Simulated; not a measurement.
# RbLuSe₂: a line through an energy map, part 2 of 2

One line of a two-coordinate grid on RbLuSe2 (R-3m, No. 166; 4 atoms in the cell): c/a of the conventional cell is varied, at volume per atom = 26.41 Å³.

DFT PBE, scalar-relativistic, plane waves, PAW. Earlier steps stand in the parts before.

**10. Point (26.41 Å³, 6.096)**

Input file input.yaml:

```yaml
crystal:
  lattice:
    - [1.9578501272, 1.130365298, 7.956311347]
    - [-1.9578501272, 1.130365298, 7.956311347]
    - [0.0, -2.260730596, 7.956311347]
  atoms:
    - { symbol: Rb, position: [0.5, 0.5, 0.5] }
    - { symbol: Lu, position: [0.0, 0.0, 0.0] }
    - { symbol: Se, position: [0.2691517632, 0.2691517632, 0.2691517632] }
    - { symbol: Se, position: [0.7308482368, 0.7308482368, 0.7308482368] }
basis:
  ecutwfc: 420
kpoints:
  mp_grid: { grid: [9, 9, 9] }
hamiltonian:
  xc: pbe
scf:
  occupations: { method: gaussian, width: 0.05 }
output:
  forces: true
  stress: true
  eigenvalues: true
  write_density: true
  write_potential: true
  elf: true
  volumetric_format: npy
```

The run is started by

```
$ dft run input.yaml --threads 4 --pin off --max-ram 10240MiB --backend cpu --events-out ev --progress --plain --runs-dir out
```

The program printed:

```text
Warning: RAYON_NUM_THREADS=4 ignored (pool sized by the plan → 4); use --threads N
basis.fft_grid_basis auto: the FFT boxes are laid along the combinations [[1, -1, 0], [0, 1, 0], [0, -1, 1]] of the cell's own vectors, 3.916, 8.271 and 3.916 Å long. The dense box has 27×60×27 points. Along the cell's own vectors, as sized, it would have 60×60×60, 4.94 times as many. Of the 12 symmetry operations that the crystal satisfies within crystal.symmetry.tolerance (time reversal apart; of a slab, those that keep its plane) the dense box along the cell's own vectors carries 12, and the one as laid loses 8 of those. basis.fft_grid_basis: typed keeps the cell's own vectors: state it where this run's energies or levels are differenced outside the engine with another run's, or held beside a run that keeps those vectors. Those combinations have planes normal to reciprocal vector 3, as the cell's own vectors have. Each planar average written beside output.write_density, output.write_potential has a row for each plane of the box: 27. The volumetric files lie along those combinations, not along the cell's own vectors: a cube or XSF file states them, and fields.json those of NumPy files.
Engine: dft, x86_64-unknown-linux-gnu
Pseudopotentials: kind: paw
Pseudopotential: Rb, paw, valence charge 9, recommended cutoff 420 eV (normal), Rb.paw
Pseudopotential: Lu, paw, valence charge 25, recommended cutoff 420 eV (normal), Lu.paw
Pseudopotential: Se, paw, valence charge 16, recommended cutoff 420 eV (normal), Se.paw
Functional definition: PBE
  parameter kappa = 0.804
  parameter beta = 0.06672455060314922
  exchange = pbe_x(kappa = kappa, mu = beta*pi^2/3)
  correlation = pbe_c(beta = beta)
Crystal: 4 atoms, lattice volume = 105.648 Å³
Basis set: ecut = 420 eV, 2091 PW (Γ), FFT grids on a1−a2, a2, −a2+a3, exchange–correlation on 54×120×54 points (8 copies of the dense FFT grid, shifted against one another)
Bands: 40, of which v1, the nominal top of the filled ones, is band 33 counted from 1 (32 counted from 0)
Symmetry: 12 space group operations
Space group: R-3m (ITA 166), of the structure as read, at distance tolerance 4.7e-5 Å
k-points: 85 of 729
Non-local potential: Rb, projectors of the file, l = 0: 3, l = 1: 2, l = 2: 2
Non-local potential: Lu, projectors of the file, l = 0: 3, l = 1: 2, l = 2: 2, l = 3: 3
Non-local potential: Se, projectors of the file, l = 0: 2, l = 1: 2, l = 2: 3, l = 3: 1
PAW form: soft (Blöchl's): semilocal exchange-correlation on the pseudo side does not see the compensation charge
PAW one-centre angular grid: Rb, 110 points (default); XC on 64 Gauss nodes
PAW one-centre angular grid: Lu, 590 points (default); XC on 64 Gauss nodes
PAW one-centre angular grid: Se, 590 points (default); XC on 64 Gauss nodes
Initial density: superposition of atomic densities (neutral atoms: chi_scale 0, normalization atom), corrected by the library's trained network
Initial wavefunctions: pseudopotential atomic-orbital guess
Functional: x = pbe(κ = 0.804, μ = 0.2195149727645171), c = pbe(β = 0.06672455060314922)
SCF iter   1: F=—  HF=-28944.323112 eV  |F-HF|=—  |Δ(HF+E_count)|=         —  Δρ=7.95e-4  dr2=8.56e-4  ethr=1.77e-3  ⟨swp⟩=7.6  Hψ=15796  notcnv=0  defer=28
preconditioner: auto → Resta (q_TF=auto, 2.523 Å⁻¹)  ε∞=5.6  [insulator: Δε(μ)=1.491 eV  Ē_g=10.088 eV  σ=0.050 eV  W_gap=1.00  n_scr=30 (ndim 8)  ℏωp=21.7 eV  f_vac=0.077  D(μ)=0.00/eV (n_scr^D=0)  ε∞_Penn≈5.6]
SCF iter   2: F=—  HF=-28944.321782 eV  |F-HF|=—  |Δ(HF+E_count)|=   1.33e-3  Δρ=4.63e-4  dr2=2.95e-4  ethr=1.30e-6  ⟨swp⟩=3.9  Hψ=10931  notcnv=0  defer=120
SCF iter   3: F=—  HF=-28944.321804 eV  |F-HF|=—  |Δ(HF+E_count)|=   2.27e-5  Δρ=1.61e-4  dr2=2.82e-5  ethr=4.47e-7  ⟨swp⟩=2.0  Hψ=5494  notcnv=0  defer=120
SCF iter   4: F=—  HF=-28944.321799 eV  |F-HF|=—  |Δ(HF+E_count)|=   5.55e-6  Δρ=1.22e-4  dr2=9.38e-6  ethr=4.28e-8  ⟨swp⟩=3.0  Hψ=7626  notcnv=0  defer=120
SCF iter   5: F=—  HF=-28944.321793 eV  |F-HF|=—  |Δ(HF+E_count)|=   6.02e-6  Δρ=6.62e-5  dr2=2.50e-6  ethr=1.42e-8  ⟨swp⟩=3.0  Hψ=7153  notcnv=0  defer=120
SCF iter   6: F=—  HF=-28944.321793 eV  |F-HF|=—  |Δ(HF+E_count)|=   6.38e-7  Δρ=1.54e-5  dr2=2.16e-7  ethr=3.78e-9  ⟨swp⟩=2.0  Hψ=5358  notcnv=0  defer=120
SCF iter   7: F=-28944.321794 eV  HF=-28944.321794 eV  |F-HF|=9.63e-9  |Δ(HF+E_count)|=   1.04e-7  Δρ=2.91e-6  dr2=8.45e-9  ethr=1.52e-10  ⟨swp⟩=17.8  Hψ=37100  notcnv=0
SCF 1 converged in 7 iterations: F = -28944.321794 eV  dr2 = 8.45e-9
  Residual-converged pass: ⟨swp⟩=1.0  Hψ=3742  notcnv=0  max |occ|·‖R‖ = 7.1e-9 eV (tolerance 1.0e-8 eV)  dr2=8.45e-9  dr2_onsite=1.44e-9  max |Δocc| = 2.7e-109
SCF converged after 7 iterations
Free energy (F): -28944.321794 eV
Harris-Foulkes:  -28944.321794 eV  (|F-HF|=9.63e-9)
Internal energy: -28944.321794 eV  (E = F + TS)
E sigma→0 (E₀):  -28944.321794 eV
Fermi energy:    10.258530 eV
--- Per-component energies (eV) ---
  E_band       = -817.935083
  E_kinetic    = 858.511359
  E_local      = -15245.081409  (includes V_loc(G=0)·N_el)
  E_nonlocal   = -444.413669
  E_hartree    = 6927.791482
  E_xc         = -563.227381
  E_vxc        = -599.610939  (∫ρ·V_xc dr)
  E_paw        = -13812.963399  (= ΣΔE_a)
  E_vpaw       = 757.075565  (= ΣTr[D̂ρ^β])
  E_aug_tail   = -0.001147  (compensation charges beyond the density's cutoff)
  E_ewald      = -6664.937629
  E_smearing   = -0.000000  (= −TS)
  E_closure    = -0.000000  (closes the sum)
  Σ components = -28944.321794   (vs F -28944.321794, Δ=0.00e0)
--- Forces (eV/Å), atoms counted from 1 ---
  atom   1  Rb     0.00000000     0.00000000    -0.00000000
  atom   2  Lu     0.00000000     0.00000000     0.00000000
  atom   3  Se     0.00000000    -0.00000000    -0.68349329
  atom   4  Se     0.00000000     0.00000000     0.68349329
  max |Σ_I F_I| component: 2.22e-16 eV/Å
--- Stress (GPa, compression-positive) ---
        8.366428       0.000000       0.000000
        0.000000       8.366428      -0.000000
        0.000000      -0.000000       5.175879
  P = ⅓ Tr σ = 7.3029 GPa (73.029 kbar)
--- Band table (eV; the first three rows and the last of 85) ---
  k-point 0: bands = ["-45.8576", "-36.8390", "-36.8390", "-36.8390", "-36.8390", "-36.8359", "-36.8358", "-36.8274", "-36.8274", "-36.8273", "-36.8273", "-17.3661", "-16.6308", "-16.5438", "-16.5438", "-3.2400", "-2.8014", "-1.2224", "-1.2224", "-0.8874", "5.3434", "5.3464", "5.3464", "5.3907", "5.4093", "5.4123", "5.4123", "5.4304", "7.5952", "7.5952", "8.7955", "9.5099", "9.5099", "11.6389", "12.6728", "12.6728", "12.8502", "14.5582", "14.6940", "14.6940"]
  k-point 1: bands = ["-45.8572", "-36.8391", "-36.8391", "-36.8389", "-36.8389", "-36.8359", "-36.8358", "-36.8274", "-36.8273", "-36.8273", "-36.8272", "-17.3575", "-16.6264", "-16.5622", "-16.5476", "-3.1562", "-2.7551", "-1.3039", "-1.2431", "-0.9273", "5.3409", "5.3488", "5.3505", "5.3826", "5.3922", "5.4115", "5.4234", "5.6114", "7.3229", "7.6360", "8.7014", "8.8692", "9.2801", "11.9000", "12.5126", "12.9911", "13.4823", "14.1840", "14.8039", "15.1843"]
  k-point 2: bands = ["-45.8561", "-36.8392", "-36.8391", "-36.8389", "-36.8388", "-36.8358", "-36.8357", "-36.8274", "-36.8273", "-36.8272", "-36.8271", "-17.3357", "-16.6167", "-16.6069", "-16.5574", "-2.9360", "-2.6519", "-1.4783", "-1.2947", "-1.0236", "5.3308", "5.3604", "5.3614", "5.3779", "5.3965", "5.4078", "5.4101", "5.9958", "6.8524", "7.5114", "7.7174", "8.7251", "8.8485", "11.9533", "12.7287", "13.6068", "13.8829", "14.5919", "14.8995", "15.1524"]
  k-point 84: bands = ["-45.8572", "-36.8391", "-36.8391", "-36.8389", "-36.8389", "-36.8359", "-36.8358", "-36.8274", "-36.8273", "-36.8273", "-36.8272", "-17.3578", "-16.6260", "-16.5622", "-16.5476", "-3.3685", "-2.3681", "-1.2809", "-1.2431", "-1.1678", "5.3266", "5.3413", "5.3501", "5.3913", "5.4009", "5.4115", "5.4234", "5.9959", "7.0774", "7.6633", "8.3415", "8.7764", "9.2156", "12.3051", "13.0083", "13.0879", "13.3616", "14.1802", "15.0359", "15.2671"]
```

Run time: 7.2 s. Hardware: 4 threads of Intel Xeon Platinum 8259CL at 2.50GHz (Skylake/Cascade Lake), shared host; peak memory 0.69 GiB.

The maps below are laid out on this run's own conventional cell (a, b, c = 3.916, 3.916, 23.869 Å).

Density in a lattice plane of the grid's cell (edges 3.92 and 23.87 Å, at 0.000 of the third edge), which holds Rb and Lu and Se.

Ten even steps from ' ' (0.01 e/Å³) to '@' (47.44 e/Å³):
```
            
            
            
            
..          
            
            
            
            
            
            
            
            
            
..          
            
            
            
            
@@..      ..
```
Columns run along the first of these edges and rows up along the second, over one cell in 6 and 20 even steps from the bottom left corner. Atoms in the plane (fractional): Rb at (1.00, 0.50), Lu at (0.00, 0.00), Se at (1.00, 0.27), Se at (1.00, 0.73).

ELF in the same plane.

Ten even steps from ' ' (0.00) to '@' (0.83):
```
  ..##%%##..
  ..==**==..
    --**--  
**::  --  ::
**@@##  ##@@
%%@@==  ==@@
............
  ::%%@@%%::
**::..++..::
  @@++  ++@@
**::..++..::
  ::%%@@%%::
............
%%@@==  ==@@
**@@##  ##@@
**::  --  ::
    --**--  
  ..==**==..
  ..##%%##..
@@@@  ..  @@
```
Columns run along the first of these edges and rows up along the second, over one cell in 6 and 20 even steps from the bottom left corner. Atoms in the plane (fractional): Rb at (1.00, 0.50), Lu at (0.00, 0.00), Se at (1.00, 0.27), Se at (1.00, 0.73).

Both are smooth fields of the valence electrons: close to the nuclei they are not physical.

Maxima of ELF outside the ion cores: 0.83 beside Se, off the lines to its neighbours, 0.9 Å from Se; 0.83 in the shell around Se, 0.9 Å from Se.

That is 85 meV/atom from the zero.

**11. A further run, with the input changed**

input.yaml, as its differences from that of step 10:

```diff
@@ -18,9 +18,7 @@
   occupations: { method: gaussian, width: 0.05 }
+  NELM: 60
+  max_iter: 60
 output:
   forces: true
+  eigenvalues: true
   stress: true
-  eigenvalues: true
-  write_density: true
-  write_potential: true
-  elf: true
-  volumetric_format: npy
```

The run is started by

```
$ dft run input.yaml --threads 4 --pin off --max-ram 10240MiB --backend cpu --events-out ev --progress --plain --runs-dir out
```

The program printed:

```text
Error: YAML parse error: error: line 19 column 3: unknown field `NELM`, expected one of max_iter, algorithm, n_extra_bands, self_checks, convergence, lower_state_search, omitted_lower_state_checks, lower_solution_reach, mixing, occupations, eigensolver, initial_density, exx
  --> <input>:19:3
   |
17 | scf:
18 |   occupations: { method: gaussian, width: 0.05 }
19 |   NELM: 60
   |   ^ unknown field `NELM`, expected one of max_iter, algorithm, n_extra_bands, self_checks, convergence, lower_state_search, omitted_lower_state_checks, lower_solution_reach, mixing, occupations, eigensolver, initial_density, exx
20 |   max_iter: 60
21 | output:
   |
```

Run time: 0.03 s. Hardware: 4 threads of Intel Xeon Platinum 8259CL at 2.50GHz (Skylake/Cascade Lake), shared host; peak memory 0.03 GiB.

**12. Why it ended so**

Nothing was computed: the input was turned down at the start. It says: «line 19 column 3: unknown field `NELM`, expected one of max_iter, algorithm, n_extra_bands, self_checks, convergence, ...»

Look at the input: scf.NELM is 60; scf.max_iter is 60. The key belongs to a different code's input format, or to another block.


**13. Grid point (26.41 Å³, 6.219)**

input.yaml, as its differences from that of step 10:

```diff
@@ -2,5 +2,5 @@
   lattice:
-    - [1.9578501272, 1.130365298, 7.956311347]
-    - [-1.9578501272, 1.130365298, 7.956311347]
-    - [0.0, -2.260730596, 7.956311347]
+    - [1.9448142378, 1.1228390237, 8.0633294844]
+    - [-1.9448142378, 1.1228390237, 8.0633294844]
+    - [0.0, -2.2456780475, 8.0633294844]
   atoms:
```

The run is started by

```
$ dft run input.yaml --threads 4 --pin off --max-ram 10240MiB --backend cpu --events-out ev --progress --plain --runs-dir out
```

The program printed:

```text
[... 36 lines left out ...]
SCF 1 converged in 7 iterations: F = -28944.288070 eV  dr2 = 1.93e-8
  Residual-converged pass: ⟨swp⟩=1.0  Hψ=3743  notcnv=0  max |occ|·‖R‖ = 7.1e-9 eV (tolerance 1.0e-8 eV)  dr2=1.93e-8  dr2_onsite=1.26e-8  max |Δocc| = 1.1e-98
SCF converged after 7 iterations
Free energy (F): -28944.288070 eV
Harris-Foulkes:  -28944.288070 eV  (|F-HF|=4.18e-9)
Internal energy: -28944.288070 eV  (E = F + TS)
E sigma→0 (E₀):  -28944.288070 eV
Fermi energy:    10.296951 eV
--- Per-component energies (eV) ---
  E_band       = -816.732988
  E_kinetic    = 858.479551
  E_local      = -15346.708902  (includes V_loc(G=0)·N_el)
  E_nonlocal   = -444.432024
  E_hartree    = 6979.254488
  E_xc         = -563.207781
  E_vxc        = -599.586382  (∫ρ·V_xc dr)
  E_paw        = -13812.993609  (= ΣΔE_a)
  E_vpaw       = 757.003264  (= ΣTr[D̂ρ^β])
  E_aug_tail   = -0.001143  (compensation charges beyond the density's cutoff)
  E_ewald      = -6614.678649
  E_smearing   = -0.000000  (= −TS)
  E_closure    = -0.000000  (closes the sum)
  Σ components = -28944.288070   (vs F -28944.288070, Δ=0.00e0)
--- Forces (eV/Å), atoms counted from 1 ---
  atom   1  Rb     0.00000000     0.00000000    -0.00000000
  atom   2  Lu    -0.00000000     0.00000000    -0.00000000
  atom   3  Se     0.00000000     0.00000000    -0.66723148
  atom   4  Se     0.00000000    -0.00000000     0.66723148
  max |Σ_I F_I| component: 1.11e-16 eV/Å
--- Stress (GPa, compression-positive) ---
        8.731678       0.000000       0.000000
        0.000000       8.731678       0.000000
        0.000000       0.000000       4.254897
  P = ⅓ Tr σ = 7.2394 GPa (72.394 kbar)
--- Band table (eV; the first three rows and the last of 85) ---
  k-point 0: bands = ["-45.8138", "-36.8144", "-36.8144", "-36.8144", "-36.8144", "-36.8125", "-36.8124", "-36.8003", "-36.8003", "-36.8002", "-36.8002", "-17.4586", "-16.5850", "-16.4999", "-16.4999", "-3.2190", "-2.8059", "-1.2956", "-1.2956", "-0.9613", "5.3804", "5.3888", "5.3892", "5.3892", "5.4331", "5.4562", "5.4562", "5.4723", "7.7047", "7.7047", "8.7545", "9.5902", "9.5902", "11.5044", "12.7392", "12.7392", "12.9396", "14.6482", "14.7211", "14.7211"]
  k-point 1: bands = ["-45.8134", "-36.8145", "-36.8145", "-36.8143", "-36.8143", "-36.8124", "-36.8123", "-36.8003", "-36.8002", "-36.8002", "-36.8002", "-17.4494", "-16.5804", "-16.5193", "-16.5040", "-3.1334", "-2.7571", "-1.3818", "-1.3171", "-0.9986", "5.3824", "5.3866", "5.3934", "5.4174", "5.4347", "5.4554", "5.4650", "5.6037", "7.3967", "7.7427", "8.7454", "8.8708", "9.3570", "11.7774", "12.5666", "13.0574", "13.5522", "14.2323", "14.8372", "15.1450"]
  k-point 2: bands = ["-45.8122", "-36.8146", "-36.8145", "-36.8143", "-36.8142", "-36.8123", "-36.8123", "-36.8003", "-36.8002", "-36.8001", "-36.8000", "-17.4260", "-16.5718", "-16.5647", "-16.5143", "-2.9094", "-2.6474", "-1.5656", "-1.3708", "-1.0895", "5.3729", "5.4009", "5.4034", "5.4182", "5.4395", "5.4492", "5.4539", "5.9953", "6.8892", "7.5450", "7.8134", "8.7122", "8.9231", "11.9480", "12.6615", "13.6716", "13.8788", "14.6222", "14.9301", "15.1968"]
  k-point 84: bands = ["-45.8134", "-36.8145", "-36.8145", "-36.8143", "-36.8143", "-36.8124", "-36.8123", "-36.8003", "-36.8002", "-36.8002", "-36.8002", "-17.4496", "-16.5801", "-16.5193", "-16.5040", "-3.3484", "-2.3622", "-1.3586", "-1.3171", "-1.2433", "5.3638", "5.3839", "5.3931", "5.4337", "5.4434", "5.4554", "5.4651", "5.9725", "7.1316", "7.7672", "8.3512", "8.8394", "9.2985", "12.3316", "13.0430", "13.0727", "13.3423", "14.2405", "15.0017", "15.2872"]
```

Wall time 6.9 s (4 threads of Intel Xeon Platinum 8259CL at 2.50GHz (Skylake/Cascade Lake), shared host); peak memory 0.69 GiB.

The maps below are laid out on this run's own conventional cell (a, b, c = 3.890, 3.890, 24.190 Å).

Density in a lattice plane of the grid's cell (edges 3.89 and 24.19 Å, at 0.000 of the third edge), which holds Rb and Lu and Se.

Ten even steps from '0' (0.01 e/Å³) to '9' (47.44 e/Å³):
```
000000
000000
000000
000000
100000
000000
000000
000000
000000
000000
000000
000000
000000
000000
100000
000000
000000
000000
000000
910001
```
Columns run along the first of these edges and rows up along the second, over one cell in 6 and 20 even steps from the bottom left corner. Atoms in the plane (fractional): Rb at (1.00, 0.50), Lu at (0.00, 0.00), Se at (1.00, 0.27), Se at (1.00, 0.73).

ELF in the same plane.

Values, 12 rows by 6 columns:
```
0.06 0.23 0.65 0.73 0.65 0.23
0.01 0.03 0.49 0.75 0.49 0.03
0.54 0.80 0.65 0.08 0.65 0.80
0.44 0.25 0.06 0.12 0.06 0.25
0.02 0.13 0.65 0.78 0.65 0.13
0.00 0.83 0.49 0.01 0.49 0.83
0.02 0.13 0.65 0.78 0.65 0.13
0.44 0.25 0.06 0.12 0.06 0.25
0.54 0.80 0.65 0.08 0.65 0.80
0.01 0.03 0.49 0.75 0.49 0.03
0.06 0.23 0.65 0.73 0.65 0.23
0.79 0.80 0.07 0.17 0.07 0.80
```
Columns run along the first of these edges and rows up along the second, over one cell in 6 and 12 even steps from the bottom left corner. Atoms in the plane (fractional): Rb at (1.00, 0.50), Lu at (0.00, 0.00), Se at (1.00, 0.27), Se at (1.00, 0.73).

Both are smooth fields of the valence electrons: close to the nuclei they are not physical.

Maxima of ELF outside the ion cores: 0.83 beside Se, off the lines to its neighbours, 0.9 Å from Se; 0.82 in the shell around Se, 0.9 Å from Se.

That is 93 meV/atom from the zero.

**14. The line in numbers**

What follows sums up all 2 parts.

```
c/a of the conventional cell  step  energy (meV/atom)  slope (meV/atom per unit)  pressure (GPa)  band gap on the k-mesh (eV)  largest force on an atom (eV/Å)
                       5.298     3                 94                        −81            7.53                         1.90                            0.669
                       5.405     4                 87                        −63            7.53                         1.86                            0.682
                       5.514     5                 81                        −44            7.51                         1.82                            0.693
                       5.626     6                 77                        −25            7.49                         1.76                            0.700
                       5.740     7                 75                         −5            7.45                         1.71                            0.702
                       5.856     8                 76                         15            7.41                         1.65                            0.701
                       5.975     9                 79                         36            7.36                         1.58                            0.695
                       6.096    10                 85                         58            7.30                         1.50                            0.683
                       6.219    13                 93                         79            7.24                         1.42                            0.667
```

Energies count from the relaxed crystal. Slopes come from the forces (and the stress, where the cell changes), not from differences of energies.

| run | outcome |
| --- | --- |
| step 11, run with NELM 60 (against step 10) | refused |

What this shows: The lowest point of the line is at 5.740, 75 meV/atom from the zero. A fit to energies and slopes at the lowest point and its two neighbours puts the minimum at 5.7693, with a curvature of about 180 meV/atom per (unit)². The highest point computed, at 5.298, lies 19 meV/atom above the lowest. This is one cut through a surface in two coordinates; the map's lowest point lies off it. These runs have no spin-orbit coupling; with Lu it would split and shift bands.

The gaps are Kohn-Sham values of a semilocal functional, not quasiparticle or optical gaps. Such gaps usually fall short of the measured ones.
